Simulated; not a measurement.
# ZnSb4 (element-swapped structure): how the settings move a single-point run

Aim: see which settings change the result for ZnSb4 (element-swapped structure), by how much, and at what cost.

Method: reference: DFT PBE, plane waves, PAW, scalar-relativistic, no spin polarisation.

## Step 1: The starting structure

Symmetry: P2_1/c, No. 14, monoclinic system. Conventional cell: a = 5.870 Å, b = 5.781 Å, c = 8.533 Å, α = 90.00°, β = 99.47°, γ = 90.00°. Zn (site symmetry -1) has 6 Sb at 2.95 to 3.28 Å as nearest neighbours. Around Sb (site symmetry 1) lie 2 Sb at 2.43 to 2.48 Å. Sb (site symmetry 1) has 3 Sb at 2.43 to 2.50 Å as nearest neighbours.

Coordinates:

```cif
data_structure
_symmetry_space_group_name_H-M 'P 1'
_symmetry_Int_Tables_number 1
_cell_length_a 5.8703
_cell_length_b 5.7812
_cell_length_c 8.5326
_cell_angle_alpha 90.000
_cell_angle_beta 80.530
_cell_angle_gamma 90.000
_cell_volume 285.63
loop_
_atom_site_label
_atom_site_type_symbol
_atom_site_fract_x
_atom_site_fract_y
_atom_site_fract_z
_atom_site_occupancy
Zn1 Zn 0.00000 0.00000 0.00000 1
Zn2 Zn 0.00000 0.50000 0.50000 1
Sb1 Sb 0.25900 0.29500 0.75000 1
Sb2 Sb 0.74100 0.79500 0.75000 1
Sb3 Sb 0.74100 0.70500 0.25000 1
Sb4 Sb 0.25900 0.20500 0.25000 1
Sb5 Sb 0.39800 0.89700 0.40300 1
Sb6 Sb 0.60200 0.39700 0.09700 1
Sb7 Sb 0.60200 0.10300 0.59700 1
Sb8 Sb 0.39800 0.60300 0.90300 1
```

## Step 2: Reference

input.yaml

```yaml
crystal:
  lattice:
    - [5.870317, 0.0, 0.0]
    - [0.0, 5.781204, 0.0]
    - [1.403875, 0.0, 8.416286]
  atoms:
    - { symbol: Zn, position: [0.0, 0.0, 0.0] }
    - { symbol: Zn, position: [0.0, 0.5, 0.5] }
    - { symbol: Sb, position: [0.259, 0.295, 0.75] }
    - { symbol: Sb, position: [0.741, 0.795, 0.75] }
    - { symbol: Sb, position: [0.741, 0.705, 0.25] }
    - { symbol: Sb, position: [0.259, 0.205, 0.25] }
    - { symbol: Sb, position: [0.398, 0.897, 0.403] }
    - { symbol: Sb, position: [0.602, 0.397, 0.097] }
    - { symbol: Sb, position: [0.602, 0.103, 0.597] }
    - { symbol: Sb, position: [0.398, 0.603, 0.903] }
  symmetry: { tolerance: 0.0003 }
kpoints:
  mp_grid: { grid: [3, 3, 2], shift: [0, 0, 0] }
magnetization:
  spin_polarized: false
scf:
  occupations: { method: fermi_dirac, width: 0.0207 }
hamiltonian:
  pseudopotentials: { kind: paw }
  xc: pbe
basis:
  ecutwfc: 420
output:
  forces: true
  stress: true
  eigenvalues: true
```

Launch:

```sh
> dft run input.yaml --threads 1 --pin off --max-ram 2560MiB --backend cpu --events-out ev --progress --plain --runs-dir out
```

Output (excerpt; [...] marks lines left out):

```text
Warning: RAYON_NUM_THREADS=1 ignored (pool sized by the plan → 1); use --threads N
[...]
Pseudopotentials: kind: paw
Pseudopotential: Zn, paw, valence charge 12, recommended cutoff 420 eV (normal), Zn.paw
Pseudopotential: Sb, paw, valence charge 15, recommended cutoff 420 eV (normal), Sb.paw
Functional definition: PBE
[...]
Crystal: 10 atoms, lattice volume = 285.628 Å³
Basis set: ecut = 420 eV, 5567 PW (Γ), exchange–correlation on 80×80×120 points (8 copies of the dense FFT grid, shifted against one another)
Bands: 87, of which v1, the nominal top of the filled ones, is band 72 counted from 1 (71 counted from 0)
Symmetry: 4 space group operations
Space group: P21/c (ITA 14), of the structure as read, at distance tolerance 2.0e-3 Å
k-points: 8 of 18
[...]
SCF iter   1: F=—  HF=-58504.946750 eV  |F-HF|=—  |Δ(HF+E_count)|=         —  Δρ=1.86e-3  dr2=1.42e-2  ethr=1.77e-3  ⟨swp⟩=7.0  Hψ=2872  notcnv=0  defer=14
[...]
SCF iter   8: F=-58504.947537 eV  HF=-58504.947537 eV  |F-HF|=6.16e-9  |Δ(HF+E_count)|=   2.49e-7  Δρ=1.98e-6  dr2=1.60e-8  ethr=6.94e-11  ⟨swp⟩=10.9  Hψ=2847  notcnv=0
[...]
SCF converged after 8 iterations
Free energy (F): -58504.947537 eV
[...]
E sigma→0 (E₀):  -58504.947534 eV
Entropy (-TS):   -0.000006 eV (-0.001 meV/atom)
Fermi energy:    9.609787 eV
[...]
--- Forces (eV/Å), atoms counted from 1 ---
  atom   1  Zn    -0.00000000     0.00000000    -0.00000000
  atom   2  Zn     0.00000000     0.00000000     0.00000000
  atom   3  Sb    -5.96170537    -2.17426031    -0.42172887
  atom   4  Sb     5.96170537    -2.17426031     0.42172887
  atom   5  Sb     5.96170537     2.17426031     0.42172887
  atom   6  Sb    -5.96170537     2.17426031    -0.42172887
  atom   7  Sb    -3.66506439    -4.28764719     2.24028927
  atom   8  Sb     3.66506439    -4.28764719    -2.24028927
[...]
--- Stress (GPa, compression-positive) ---
       21.372685      -0.000000       3.081602
       -0.000000      22.370633      -0.000000
        3.081601      -0.000000      18.879758
  P = ⅓ Tr σ = 20.8744 GPa (208.744 kbar)
--- Band table (eV; the first three rows and the last of 8) ---
[...]
```

Run time: 14 s. Hardware: 1 thread of Intel Xeon Platinum 8375C at 2.90GHz (Ice Lake), shared host; peak memory 0.61 GiB.

## Step 3: Changing settings: mp_grid.shift [0.5, 0.5, 0.5]

Edit input.yaml of step 2 so:

```diff
@@ -18,3 +18,3 @@
 kpoints:
-  mp_grid: { grid: [3, 3, 2], shift: [0, 0, 0] }
+  mp_grid: { grid: [3, 3, 2], shift: [0.5, 0.5, 0.5] }
 magnetization:
```

Launch:

```sh
> dft run input.yaml --threads 1 --pin off --max-ram 2560MiB --backend cpu --events-out ev --progress --plain --runs-dir out
```

Output:

```text
Warning: RAYON_NUM_THREADS=1 ignored (pool sized by the plan → 1); use --threads N
Engine: dft, x86_64-unknown-linux-gnu
[... 4 set-up lines as earlier in the session ...]
  parameter kappa = 0.804
  parameter beta = 0.06672455060314922
  exchange = pbe_x(kappa = kappa, mu = beta*pi^2/3)
  correlation = pbe_c(beta = beta)
Crystal: 10 atoms, lattice volume = 285.628 Å³
Basis set: ecut = 420 eV, 5567 PW (Γ), exchange–correlation on 80×80×120 points (8 copies of the dense FFT grid, shifted against one another)
Bands: 87, of which v1, the nominal top of the filled ones, is band 72 counted from 1 (71 counted from 0)
[... 2 set-up lines as earlier in the session ...]
k-points: 6 of 18
Non-local potential: Zn, projectors of the file, l = 0: 2, l = 1: 2, l = 2: 3, l = 3: 1
Non-local potential: Sb, projectors of the file, l = 0: 2, l = 1: 2, l = 2: 2, l = 3: 2
PAW form: soft (Blöchl's): semilocal exchange-correlation on the pseudo side does not see the compensation charge
PAW one-centre angular grid: Zn, 590 points (default); XC on 64 Gauss nodes
PAW one-centre angular grid: Sb, 590 points (default); XC on 64 Gauss nodes
Initial density: superposition of atomic densities (neutral atoms: chi_scale 0, normalization atom), corrected by the library's trained network
Initial wavefunctions: pseudopotential atomic-orbital guess
Functional: x = pbe(κ = 0.804, μ = 0.2195149727645171), c = pbe(β = 0.06672455060314922)
SCF iter   1: F=—  HF=-58504.964466 eV  |F-HF|=—  |Δ(HF+E_count)|=         —  Δρ=1.88e-3  dr2=1.59e-2  ethr=1.77e-3  ⟨swp⟩=7.2  Hψ=2177  notcnv=0  defer=8
preconditioner: auto → Resta (q_TF=auto, 2.434 Å⁻¹)  ε∞=4.7  [insulator: Δε(μ)=0.659 eV  Ē_g=9.200 eV  σ=0.021 eV  W_gap=1.00  n_scr=74 (ndim 8)  ℏωp=17.6 eV  f_vac=0.035  D(μ)=0.00/eV (n_scr^D=0)  ε∞_Penn≈4.7]
SCF iter   2: F=—  HF=-58504.965544 eV  |F-HF|=—  |Δ(HF+E_count)|=   1.08e-3  Δρ=1.14e-3  dr2=4.33e-3  ethr=1.10e-5  ⟨swp⟩=3.2  Hψ=1244  notcnv=0  defer=51
SCF iter   3: F=—  HF=-58504.965615 eV  |F-HF|=—  |Δ(HF+E_count)|=   7.14e-5  Δρ=6.31e-4  dr2=1.01e-3  ethr=3.01e-6  ⟨swp⟩=2.0  Hψ=637  notcnv=0  defer=27
automatic band count: iteration 3 solves 83 bands in place of 87: the levels show a gap, and the empty bands left out lie too high to hold charge; the band table lists the bands solved (type scf.n_extra_bands for more)
SCF iter   4: F=—  HF=-58504.965214 eV  |F-HF|=—  |Δ(HF+E_count)|=   4.01e-4  Δρ=2.05e-4  dr2=1.31e-4  ethr=6.99e-7  ⟨swp⟩=2.0  Hψ=627  notcnv=0  defer=27
SCF iter   5: F=—  HF=-58504.965216 eV  |F-HF|=—  |Δ(HF+E_count)|=   1.73e-6  Δρ=7.76e-5  dr2=2.40e-5  ethr=9.07e-8  ⟨swp⟩=2.0  Hψ=627  notcnv=0  defer=27
SCF iter   6: F=—  HF=-58504.965164 eV  |F-HF|=—  |Δ(HF+E_count)|=   5.20e-5  Δρ=1.84e-5  dr2=1.64e-6  ethr=1.66e-8  ⟨swp⟩=2.0  Hψ=663  notcnv=0  defer=27
SCF iter   7: F=—  HF=-58504.965166 eV  |F-HF|=—  |Δ(HF+E_count)|=   1.54e-6  Δρ=9.06e-6  dr2=3.26e-7  ethr=1.14e-9  ⟨swp⟩=2.0  Hψ=648  notcnv=0  defer=27
SCF iter   8: F=-58504.965166 eV  HF=-58504.965166 eV  |F-HF|=5.24e-10  |Δ(HF+E_count)|=   2.11e-7  Δρ=2.19e-6  dr2=1.51e-8  ethr=6.94e-11  ⟨swp⟩=11.2  Hψ=2129  notcnv=0
SCF 1 converged in 8 iterations: F = -58504.965166 eV  dr2 = 1.51e-8
SCF converged after 8 iterations
Free energy (F): -58504.965166 eV
Harris-Foulkes:  -58504.965166 eV  (|F-HF|=5.24e-10)
Internal energy: -58504.965166 eV  (E = F + TS)
E sigma→0 (E₀):  -58504.965166 eV
Entropy (-TS):   -0.000000 eV (-0.000 meV/atom)
Fermi energy:    9.525214 eV
--- Per-component energies (eV) ---
  E_band       = -1387.506282
  E_kinetic    = 1952.502156
  E_local      = -17936.502329  (includes V_loc(G=0)·N_el)
  E_nonlocal   = 4143.310620
  E_hartree    = 8057.384755
  E_xc         = -1391.311304
  E_vxc        = -886.633889  (∫ρ·V_xc dr)
  E_paw        = -40273.755398  (= ΣΔE_a)
  E_vpaw       = -4774.951095  (= ΣTr[D̂ρ^β])
  E_aug_tail   = -0.000735  (compensation charges beyond the density's cutoff)
  E_ewald      = -13056.592930
  E_smearing   = -0.000000  (= −TS)
  E_closure    = -0.000000  (closes the sum)
  Σ components = -58504.965166   (vs F -58504.965166, Δ=0.00e0)
--- Forces (eV/Å), atoms counted from 1 ---
  atom   1  Zn    -0.00000000     0.00000000     0.00000000
  atom   2  Zn     0.00000000     0.00000000     0.00000000
  atom   3  Sb    -6.00998411    -2.14173078    -0.43897013
  atom   4  Sb     6.00998411    -2.14173078     0.43897013
  atom   5  Sb     6.00998411     2.14173078     0.43897013
  atom   6  Sb    -6.00998411     2.14173078    -0.43897013
  atom   7  Sb    -3.66833309    -4.23863199     2.22119770
  atom   8  Sb     3.66833309    -4.23863199    -2.22119770
  atom   9  Sb     3.66833309     4.23863199    -2.22119770
  atom  10  Sb    -3.66833309     4.23863199     2.22119770
  max |Σ_I F_I| component: 4.44e-16 eV/Å
--- Stress (GPa, compression-positive) ---
       21.357190      -0.000000       2.849621
       -0.000000      22.575052      -0.000000
        2.849620      -0.000000      18.761571
  P = ⅓ Tr σ = 20.8979 GPa (208.979 kbar)
--- Band table (eV; the first three rows and the last of 6) ---
  k-point 0: bands = ["-20.6635", "-20.6413", "-20.5804", "-20.5693", "-20.4921", "-20.4631", "-20.3899", "-20.3523", "-20.3221", "-20.3054", "-20.2755", "-20.2667", "-20.2616", "-20.2404", "-20.1786", "-20.1591", "-20.0944", "-20.0694", "-20.0618", "-20.0108", "-19.8009", "-19.7717", "-19.7538", "-19.7481", "-19.7323", "-19.7059", "-19.6955", "-19.6907", "-19.6906", "-19.6755", "-19.6457", "-19.6443", "-19.6313", "-19.6251", "-19.6143", "-19.6069", "-19.5783", "-19.5760", "-19.5670", "-19.5663", "-4.4176", "-3.5961", "-2.2984", "-1.2484", "-0.6889", "0.2381", "1.8416", "2.2798", "2.3205", "2.3498", "2.3725", "2.3819", "2.3852", "2.3963", "2.4072", "2.4117", "2.5327", "2.9686", "3.8843", "4.3839", "4.7566", "4.9589", "5.3173", "5.9327", "5.9761", "6.7364", "7.1463", "7.1921", "7.7180", "8.1334", "8.5112", "8.8229", "9.8495", "10.3561", "10.6138", "11.0209", "11.5041", "11.6726", "12.1096", "12.2868", "12.6685", "12.7851", "13.3075"]
  k-point 1: bands = ["-20.6635", "-20.6413", "-20.5805", "-20.5691", "-20.4922", "-20.4633", "-20.3900", "-20.3523", "-20.3221", "-20.3053", "-20.2754", "-20.2668", "-20.2615", "-20.2404", "-20.1787", "-20.1591", "-20.0944", "-20.0694", "-20.0621", "-20.0107", "-19.8007", "-19.7717", "-19.7542", "-19.7477", "-19.7323", "-19.7063", "-19.6955", "-19.6906", "-19.6906", "-19.6754", "-19.6452", "-19.6445", "-19.6321", "-19.6248", "-19.6140", "-19.6071", "-19.5784", "-19.5759", "-19.5670", "-19.5662", "-4.4045", "-3.6271", "-2.2807", "-1.2166", "-0.7403", "0.3220", "1.6685", "2.2405", "2.3211", "2.3635", "2.3660", "2.3798", "2.3872", "2.3954", "2.3983", "2.4091", "2.4210", "3.4058", "3.8805", "4.3532", "4.7570", "5.2531", "5.3723", "5.5852", "5.7767", "6.3609", "7.1068", "7.3249", "7.6589", "8.1782", "8.2889", "9.2009", "10.2012", "10.7708", "10.9803", "11.0570", "11.3363", "11.7599", "11.9783", "12.3221", "12.5071", "12.8912", "13.0287"]
  k-point 2: bands = ["-20.6579", "-20.6579", "-20.5476", "-20.5476", "-20.5068", "-20.5068", "-20.3624", "-20.3624", "-20.3133", "-20.3133", "-20.2714", "-20.2714", "-20.2623", "-20.2623", "-20.1691", "-20.1691", "-20.0805", "-20.0805", "-20.0281", "-20.0281", "-19.7691", "-19.7691", "-19.7547", "-19.7547", "-19.7236", "-19.7236", "-19.7072", "-19.7072", "-19.6681", "-19.6681", "-19.6458", "-19.6458", "-19.6317", "-19.6317", "-19.6181", "-19.6181", "-19.5712", "-19.5712", "-19.5699", "-19.5699", "-3.8422", "-3.8422", "-2.3561", "-2.3561", "0.4372", "0.4372", "1.6834", "1.6834", "2.3418", "2.3418", "2.3706", "2.3706", "2.3866", "2.3866", "2.3961", "2.3961", "2.4711", "2.4711", "4.1324", "4.1324", "5.2392", "5.2392", "5.6236", "5.6236", "6.5696", "6.5696", "7.0517", "7.0517", "7.8783", "7.8783", "8.2747", "8.2747", "10.0521", "10.0521", "11.5939", "11.5939", "12.0812", "12.0812", "12.7186", "12.7186", "13.4489", "13.4489", "14.0785"]
  k-point 5: bands = ["-20.6579", "-20.6579", "-20.5475", "-20.5475", "-20.5065", "-20.5065", "-20.3627", "-20.3627", "-20.3134", "-20.3134", "-20.2714", "-20.2714", "-20.2625", "-20.2625", "-20.1692", "-20.1692", "-20.0806", "-20.0806", "-20.0280", "-20.0280", "-19.7685", "-19.7685", "-19.7542", "-19.7542", "-19.7243", "-19.7243", "-19.7081", "-19.7081", "-19.6677", "-19.6677", "-19.6456", "-19.6456", "-19.6323", "-19.6323", "-19.6186", "-19.6186", "-19.5705", "-19.5705", "-19.5694", "-19.5694", "-3.7778", "-3.7778", "-2.3232", "-2.3232", "0.2363", "0.2363", "1.6118", "1.6118", "2.3234", "2.3234", "2.3785", "2.3785", "2.3898", "2.3898", "2.4136", "2.4136", "2.4605", "2.4605", "3.6303", "3.6303", "5.1671", "5.1671", "5.5088", "5.5088", "6.8857", "6.8857", "7.8390", "7.8390", "8.4038", "8.4038", "8.9426", "8.9426", "10.1264", "10.1264", "11.4801", "11.4801", "12.2744", "12.2744", "12.6163", "12.6163", "12.9403", "12.9403", "13.5014"]
```

Run time: 8.5 s. Hardware: 1 thread of Intel Xeon Platinum 8375C at 2.90GHz (Ice Lake), shared host; peak memory 0.59 GiB.

Changing the k-point mesh moves the energy by -1.8 meV/atom, and the gap on the mesh goes from 0.40 to 0.65 eV and the largest force goes from 6.36 to 6.40 eV/Å. The energy is not variational in the mesh, so the sign tells nothing. A gap read on a mesh depends on which points the mesh holds, and a coarse mesh shifts the density too. Cost: 8.5 s against 14 s.

(Part 1 of 2 ends here.)
